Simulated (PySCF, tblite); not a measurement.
# C₇H₆O₂S: diradical character

Aim: compute the diradical character of C₇H₆O₂S (`CSc1cc([O])cc([O])c1`).

Computed with tblite 0.8.0 and PySCF 2.14.0 and routines of our own; the level stands in each step. Atoms count from 0.

## (1) The starting structure

16 atoms, charge 0, high-spin multiplicity 3; geometry from: distance geometry.

## (2) Geometry optimisation with GFN2-xTB, multiplicity 3

The job: settings as JSON, then the geometry in Å.

```
{"job": {"kind": "relax", "method": "GFN2-xTB"}, "charge": 0, "multiplicity": 3}
O     -2.359200     1.941900    -1.506400
C     -1.753700     0.900400    -0.809400
C     -0.429400     0.613500    -1.060700
C      0.216700    -0.427000    -0.380200
S      1.926000    -0.689400    -0.800800
C      3.049900     0.299600     0.259700
C     -0.459100    -1.192400     0.561300
C     -1.799900    -0.900800     0.814700
O     -2.490400    -1.668600     1.764000
C     -2.443900     0.140900     0.132300
H      0.136900     1.193000    -1.794500
H      3.013800    -0.080900     1.301300
H      4.094100     0.146600    -0.102300
H      2.750200     1.363100     0.192200
H      0.051200    -1.992300     1.079400
H     -3.503300     0.352400     0.349400
```

Started as:

```bash
$ OMP_NUM_THREADS=1 python exch_run.py task.json out
```

One launch serves the whole session: the jobs run in the order shown.

The log of the run:

```text
step      E/eV     max force
  0    -795.65822    5.890
  1    -796.64504    1.183
  2    -796.68602    1.021
  3    -796.71650    0.514
  4    -796.73840    0.315
  5    -796.74910    0.275
  6    -796.75736    0.186
  7    -796.76120    0.184
  8    -796.76617    0.200
  9    -796.77302    0.257
 10    -796.78050    0.230
 11    -796.78554    0.178
 12    -796.78903    0.139
 13    -796.79268    0.156
 14    -796.79614    0.173
 15    -796.79885    0.140
 16    -796.80083    0.116
 17    -796.80265    0.133
 18    -796.80470    0.187
 19    -796.80650    0.162
 20    -796.80776    0.086
 21    -796.80886    0.082
 22    -796.81013    0.105
 23    -796.81146    0.153
 24    -796.81268    0.139
 25    -796.81382    0.094
 26    -796.81501    0.106
 27    -796.81617    0.090
 28    -796.81704    0.087
 29    -796.81760    0.066
 30    -796.81815    0.071
 31    -796.81893    0.087
 32    -796.81983    0.085
 33    -796.82071    0.077
 34    -796.82155    0.076
 35    -796.82256    0.102
 36    -796.82381    0.107
 37    -796.82500    0.105
 38    -796.82589    0.073
 39    -796.82664    0.073
 40    -796.82748    0.090
 41    -796.82841    0.081
 42    -796.82921    0.080
 43    -796.82980    0.069
 44    -796.83032    0.053
 45    -796.83086    0.055
 46    -796.83133    0.050
 47    -796.83167    0.048
 48    -796.83201    0.051
 49    -796.83246    0.062
 50    -796.83303    0.068
 51    -796.83356    0.061
 52    -796.83397    0.054
 53    -796.83435    0.054
 54    -796.83486    0.071
 55    -796.83552    0.079
 56    -796.83614    0.062
 57    -796.83656    0.046
 58    -796.83686    0.039
 59    -796.83720    0.044
 60    -796.83764    0.055
 61    -796.83815    0.069
 62    -796.83869    0.065
 63    -796.83924    0.070
 64    -796.83979    0.061
 65    -796.84043    0.069
 66    -796.84110    0.066
 67    -796.84184    0.066
 68    -796.84267    0.080
 69    -796.84362    0.072
 70    -796.84475    0.072
 71    -796.84624    0.089
 72    -796.84828    0.126
 73    -796.85103    0.172
 74    -796.85377    0.212
 75    -796.85849    0.148
 76    -796.86337    0.181
 77    -796.87017    0.224
 78    -796.87729    0.328
 79    -796.87460    0.451
 80    -796.88430    0.160
 81    -796.88698    0.182
 82    -796.89108    0.196
 83    -796.89482    0.169
 84    -796.89751    0.157
 85    -796.90036    0.100
 86    -796.90319    0.099
 87    -796.90504    0.118
 88    -796.90618    0.149
 89    -796.90717    0.090
 90    -796.90892    0.124
 91    -796.91091    0.149
 92    -796.91415    0.216
 93    -796.91608    0.178
 94    -796.91858    0.352
 95    -796.92038    0.288
 96    -796.92606    0.180
 97    -796.92959    0.215
 98    -796.93622    0.177
 99    -796.92257    0.757
100    -796.94101    0.385
101    -796.94490    0.270
102    -796.95190    0.127
103    -796.95464    0.312
104    -796.95966    0.135
105    -796.96449    0.143
106    -796.96859    0.259
107    -796.97043    0.130
108    -796.97209    0.135
109    -796.97314    0.231
110    -796.97439    0.080
111    -796.97502    0.065
112    -796.97549    0.043
113    -796.97576    0.051
114    -796.97604    0.040
115    -796.97638    0.039
116    -796.97672    0.050
117    -796.97706    0.061
118    -796.97738    0.057
119    -796.97768    0.047
120    -796.97799    0.047
121    -796.97832    0.046
122    -796.97861    0.040
123    -796.97894    0.045
124    -796.97948    0.055
125    -796.98019    0.072
126    -796.98100    0.100
127    -796.98172    0.098
128    -796.98237    0.072
129    -796.98298    0.061
130    -796.98346    0.069
131    -796.98393    0.045
132    -796.98414    0.031
133    -796.98426    0.035
134    -796.98442    0.034
135    -796.98455    0.023
136    -796.98464    0.014
```

Relaxation path: (not every step is listed)

```csv
step,energy from step 0 (eV),largest force (eV/Å)
0,0.0000,5.8901
1,-0.9868,1.1826
2,-1.0278,1.0208
3,-1.0583,0.5142
4,-1.0802,0.3154
5,-1.0909,0.2746
6,-1.0991,0.1862
7,-1.1030,0.1835
8,-1.1079,0.2001
20,-1.1495,0.0859
32,-1.1616,0.0852
44,-1.1721,0.0528
56,-1.1779,0.0618
68,-1.1844,0.0798
80,-1.2261,0.1603
92,-1.2559,0.2161
104,-1.3014,0.1354
116,-1.3185,0.0497
128,-1.3241,0.0719
131,-1.3257,0.0445
132,-1.3259,0.0307
133,-1.3260,0.0351
134,-1.3262,0.0337
135,-1.3263,0.0233
136,-1.3264,0.0139
```

Distances of close pairs at the start and the end, largest changes first:

| bond | before (Å) | after (Å) | change (Å) |
| --- | --- | --- | --- |
| C7–O8 | 1.403 | 1.237 | -0.165 |
| O0–C1 | 1.392 | 1.237 | -0.155 |
| C1–C2 | 1.378 | 1.453 | +0.075 |
| C6–C7 | 1.395 | 1.452 | +0.056 |
| C1–C9 | 1.393 | 1.434 | +0.042 |
| C7–C9 | 1.402 | 1.435 | +0.033 |
| C5–H12 | 1.116 | 1.086 | -0.030 |
| C5–H11 | 1.110 | 1.086 | -0.023 |

The end geometry stands in the next job.

## (3) Relaxing the molecule at PBE0-D3(BJ)/def2-SVP, multiplicity 3

The job: settings as JSON, then the geometry in Å.

```
{"job": {"kind": "geom", "xc": "PBE0", "basis": "def2-SVP", "d3": "d3bj", "grid": 1, "mult": 3}, "charge": 0, "multiplicity": 3}
O     -1.862920     2.166565    -0.880288
C     -1.508172     1.077145    -0.413363
C     -0.100246     0.734121    -0.302531
C      0.310695    -0.484863     0.204870
S      2.004391    -0.956199     0.355902
C      2.924430     0.460513    -0.302833
C     -0.612940    -1.428367     0.637043
C     -2.042498    -1.183756     0.576329
O     -2.859003    -2.024672     0.973172
C     -2.441487     0.085320     0.037154
H      0.595044     1.485802    -0.639167
H      2.727505     1.341926     0.300410
H      3.974034     0.192064    -0.230620
H      2.657054     0.623558    -1.342591
H     -0.284394    -2.376347     1.036427
H     -3.496790     0.305077    -0.032735
```

The log of the run:

```text
step   0  E = -817.87867809  max force = 0.018223
step   1  E = -817.88034352  max force = 0.004637
step   2  E = -817.88033079  max force = 0.003652
step   3  E = -817.88051287  max force = 0.001167
step   4  E = -817.88052697  max force = 0.000332
optimisation converged
```

It took 3.9 min on 1 thread of Arm Neoverse N1, shared host; peak memory 0.69 GiB.

Along the way:

```
step  energy from step 0 (eV)  largest force component (eV/Å)
   0                   0.0000                          0.9371
   1                  -0.0453                          0.2384
   2                  -0.0450                          0.1878
   3                  -0.0499                          0.0600
   4                  -0.0503                          0.0171
```

Distances of close pairs at the start and the end, largest changes first:

```csv
bond,before (Å),after (Å),change (Å)
C3–C6,1.389,1.406,+0.016
S4–C5,1.813,1.798,-0.015
C5–H13,1.086,1.099,+0.014
C5–H11,1.086,1.099,+0.013
C6–H14,1.080,1.093,+0.013
C5–H12,1.086,1.098,+0.013
C1–C9,1.434,1.447,+0.012
C2–H10,1.078,1.090,+0.012
```

The end geometry stands in the next job.

```
                       at the end point  value
point group (found at 0.08 Å tolerance)     Cs
                      dipole moment (D)    n/a
                                   ⟨S²⟩  2.082
```

## (4) Geometry optimisation at PBE0-D3(BJ)/def2-SVP, multiplicity 1 (broken symmetry allowed)

The job: settings as JSON, then the geometry in Å.

```
{"job": {"kind": "geom", "xc": "PBE0", "basis": "def2-SVP", "d3": "d3bj", "grid": 1, "mult": 1, "from_first": true, "bs": true}, "charge": 0, "multiplicity": 1}
O     -1.864992     2.178414    -0.855072
C     -1.500636     1.081914    -0.405413
C     -0.090780     0.735940    -0.305782
C      0.335364    -0.488869     0.204315
S      2.016724    -0.967039     0.356018
C      2.909184     0.446695    -0.305896
C     -0.609077    -1.434241     0.640447
C     -2.036387    -1.181268     0.576695
O     -2.860075    -2.026288     0.964765
C     -2.458115     0.094691     0.043604
H      0.604233     1.499896    -0.654397
H      2.729613     1.354948     0.287098
H      3.972327     0.181118    -0.231341
H      2.661722     0.623727    -1.362386
H     -0.299789    -2.400911     1.045150
H     -3.524612     0.319160    -0.020626
```

The log of the run:

```text
step   0  E = -817.86777258  max force = 0.024085
step   1  E = -817.86887164  max force = 0.007880
step   2  E = -817.86884342  max force = 0.006376
step   3  E = -817.86900346  max force = 0.001344
step   4  E = -817.86901005  max force = 0.000403
optimisation converged
```

Run time: 4.2 min. Hardware: 1 thread of Arm Neoverse N1, shared host; peak memory 0.69 GiB.

Step by step:

```
step  energy from step 0 (eV)  largest force component (eV/Å)
   0                   0.0000                          1.2385
   1                  -0.0299                          0.4052
   2                  -0.0291                          0.3279
   3                  -0.0335                          0.0691
   4                  -0.0337                          0.0207
```

Distances of close pairs at the start and the end, largest changes first:

| bond | before (Å) | after (Å) | change (Å) |
| --- | --- | --- | --- |
| C7–O8 | 1.242 | 1.223 | -0.019 |
| C7–C9 | 1.446 | 1.463 | +0.018 |
| O0–C1 | 1.240 | 1.224 | -0.016 |
| C1–C2 | 1.455 | 1.470 | +0.015 |
| C6–C7 | 1.451 | 1.465 | +0.014 |
| C1–C9 | 1.447 | 1.461 | +0.014 |
| C3–C6 | 1.406 | 1.409 | +0.004 |
| C3–S4 | 1.755 | 1.752 | -0.003 |

Final coordinates:

```xyz
16

O    -1.8680    2.1868   -0.8390
C    -1.5067    1.1018   -0.4028
C    -0.0850    0.7411   -0.3086
C     0.3346   -0.4845    0.1980
S     2.0118   -0.9698    0.3420
C     2.9133    0.4400   -0.3144
C    -0.6065   -1.4360    0.6402
C    -2.0514   -1.1966    0.5898
O    -2.8584   -2.0316    0.9737
C    -2.4672    0.0999    0.0532
H     0.6112    1.5027   -0.6597
H     2.7376    1.3470    0.2816
H     3.9752    0.1689   -0.2407
H     2.6664    0.6220   -1.3702
H    -0.2886   -2.4017    1.0410
H    -3.5335    0.3280   -0.0068
```

```csv
at the end point,value
point group (found at 0.08 Å tolerance),Cs
dipole moment (D),n/a
⟨S²⟩,1.036
```

## (5) Diradical character: CASSCF and SC-NEVPT2/def2-SVP (2,2), geometry of multiplicity 3

The job, as its differences from that of step 4:

```diff
@@ -1,2 +1,2 @@
-{"job": {"kind": "geom", "xc": "PBE0", "basis": "def2-SVP", "d3": "d3bj", "grid": 1, "mult": 1, "from_first": true, "bs": true}, "charge": 0, "multiplicity": 1}
+{"job": {"kind": "cas", "basis": "def2-SVP", "active": "magnetic"}, "charge": 0, "high_spin_multiplicity": 3}
 O     -1.864992     2.178414    -0.855072
```

Level: CASSCF and SC-NEVPT2/def2-SVP spin states, gas phase.

The log of the run:

```text
start orbitals: natural orbitals of the high-spin HF determinant (converged)
active space: 2 electrons in 2 orbitals, 39 closed; orbitals optimised for multiplicities 3 1
macro   0  E = -815.2244015888  dE =  0.000e+00  |g| = 2.747e-01
macro   1  E = -815.2459266978  dE = -2.153e-02  |g| = 1.399e-01
macro   2  E = -815.2525745470  dE = -6.648e-03  |g| = 8.818e-02
macro   3  E = -815.2545467183  dE = -1.972e-03  |g| = 6.143e-02
macro   4  E = -815.2580717331  dE = -3.525e-03  |g| = 9.758e-02
macro   5  E = -815.2595702647  dE = -1.499e-03  |g| = 2.215e-01
macro   6  E = -815.2664321263  dE = -6.862e-03  |g| = 2.082e-01
macro   7  E = -815.2740199371  dE = -7.588e-03  |g| = 1.287e-01
macro   8  E = -815.2794707297  dE = -5.451e-03  |g| = 3.979e-02
macro   9  E = -815.2794327933  step rejected
macro  10  E = -815.2797813760  dE = -3.106e-04  |g| = 2.884e-02
macro  11  E = -815.2800633591  dE = -2.820e-04  |g| = 1.013e-02
macro  12  E = -815.2800949831  dE = -3.162e-05  |g| = 5.668e-03
macro  13  E = -815.2801046265  dE = -9.643e-06  |g| = 3.733e-03
macro  14  E = -815.2801083659  dE = -3.739e-06  |g| = 1.982e-03
macro  15  E = -815.2801096880  dE = -1.322e-06  |g| = 1.255e-03
macro  16  E = -815.2801100761  dE = -3.882e-07  |g| = 5.335e-04
macro  17  E = -815.2801102551  dE = -1.790e-07  |g| = 4.081e-04
macro  18  E = -815.2801103085  dE = -5.341e-08  |g| = 2.398e-04
CASSCF converged, mean energy = -815.2801103085
2S+1 = 3  root 0  E(CAS) = -815.28520606  E(NEVPT2) = -816.65625554  occupations 1.000 1.000
2S+1 = 1  root 0  E(CAS) = -815.27501455  E(NEVPT2) = -816.64898135  occupations 1.140 0.860
2S+1 = 1  root 1  E(CAS) = -815.07409540  E(NEVPT2) = -816.64762346  occupations 1.872 0.128
2S+1 = 1  root 2  E(CAS) = -815.04869094  E(NEVPT2) = -816.60567396  occupations 1.878 0.122
D(spin-spin) = -0.0750 cm-1, E/D = 0.159
D(spin-orbit) = 0.0000 cm-1, D(total) = -0.0750 cm-1, E/D = 0.159
```

It took 44 s on 1 thread of Arm Neoverse N1, shared host; peak memory 0.59 GiB.

In short:

```csv
quantity,value
J (CASSCF),1118 cm⁻¹
J (NEVPT2),798 cm⁻¹
low less high spin (NEVPT2),4.6 kcal/mol
diradical index y0,0.86
zero-field D,-0.075 cm⁻¹
```

Mulliken spin populations of the high-spin state:

O0 0.09; C1 0.02; C2 0.18; C3 0.01; S4 0.01; C5 0.00; C6 0.69; C7 0.03; O8 0.13; C9 0.82; H10 0.00; H11 0.00; H12 0.00; H13 0.00; H14 0.00; H15 0.00

## (6) Diradical character: CASSCF and SC-NEVPT2/def2-SVP (8,8), geometry of multiplicity 3

The job, as its differences from that of step 5:

```diff
@@ -1,2 +1,2 @@
-{"job": {"kind": "cas", "basis": "def2-SVP", "active": "magnetic"}, "charge": 0, "high_spin_multiplicity": 3}
+{"job": {"kind": "cas", "basis": "def2-SVP", "active": "natural", "max": 8}, "charge": 0, "high_spin_multiplicity": 3}
 O     -1.864992     2.178414    -0.855072
```

Method: CASSCF and SC-NEVPT2/def2-SVP spin states, gas phase.

The log of the run:

```text
start orbitals: natural orbitals of the high-spin HF determinant (converged)
active space: 8 electrons in 8 orbitals, 36 closed; orbitals optimised for multiplicities 3 1
macro   0  E = -815.3876975943  dE =  0.000e+00  |g| = 9.087e-02
macro   1  E = -815.3905297373  dE = -2.832e-03  |g| = 2.998e-02
macro   2  E = -815.3909688064  dE = -4.391e-04  |g| = 1.022e-02
macro   3  E = -815.3909881277  dE = -1.932e-05  |g| = 4.043e-03
macro   4  E = -815.3909912633  dE = -3.136e-06  |g| = 1.125e-03
macro   5  E = -815.3909915743  dE = -3.111e-07  |g| = 4.450e-04
macro   6  E = -815.3909916191  dE = -4.474e-08  |g| = 1.622e-04
CASSCF converged, mean energy = -815.3909916191
2S+1 = 3  root 0  E(CAS) = -815.40151298  E(NEVPT2) = -816.67047119  occupations 1.942 1.910 1.885 1.005 1.003 0.113 0.091 0.051
2S+1 = 3  root 1  E(CAS) = -815.28569356  occupations 1.919 1.901 1.367 1.253 1.007 0.383 0.108 0.062
2S+1 = 1  root 0  E(CAS) = -815.38047025  E(NEVPT2) = -816.65033863  occupations 1.928 1.913 1.894 1.049 0.977 0.102 0.082 0.055
2S+1 = 1  root 1  E(CAS) = -815.32840689  occupations 1.942 1.904 1.877 1.199 0.827 0.113 0.091 0.046
2S+1 = 1  root 2  E(CAS) = -815.27644555  occupations 1.930 1.908 1.518 1.507 0.662 0.311 0.107 0.057
D(spin-spin) = 0.0338 cm-1, E/D = 0.284
D(spin-orbit) = 0.0000 cm-1, D(total) = 0.0338 cm-1, E/D = 0.284
```

It took 22 s on 1 thread of Arm Neoverse N1, shared host; peak memory 0.49 GiB.

In short:

```
                   quantity          value
                 J (CASSCF)      2309 cm⁻¹
                 J (NEVPT2)      2209 cm⁻¹
low less high spin (NEVPT2)  12.6 kcal/mol
         diradical index y0           0.98
               zero-field D     0.034 cm⁻¹
```

[end of part 1 of 3]
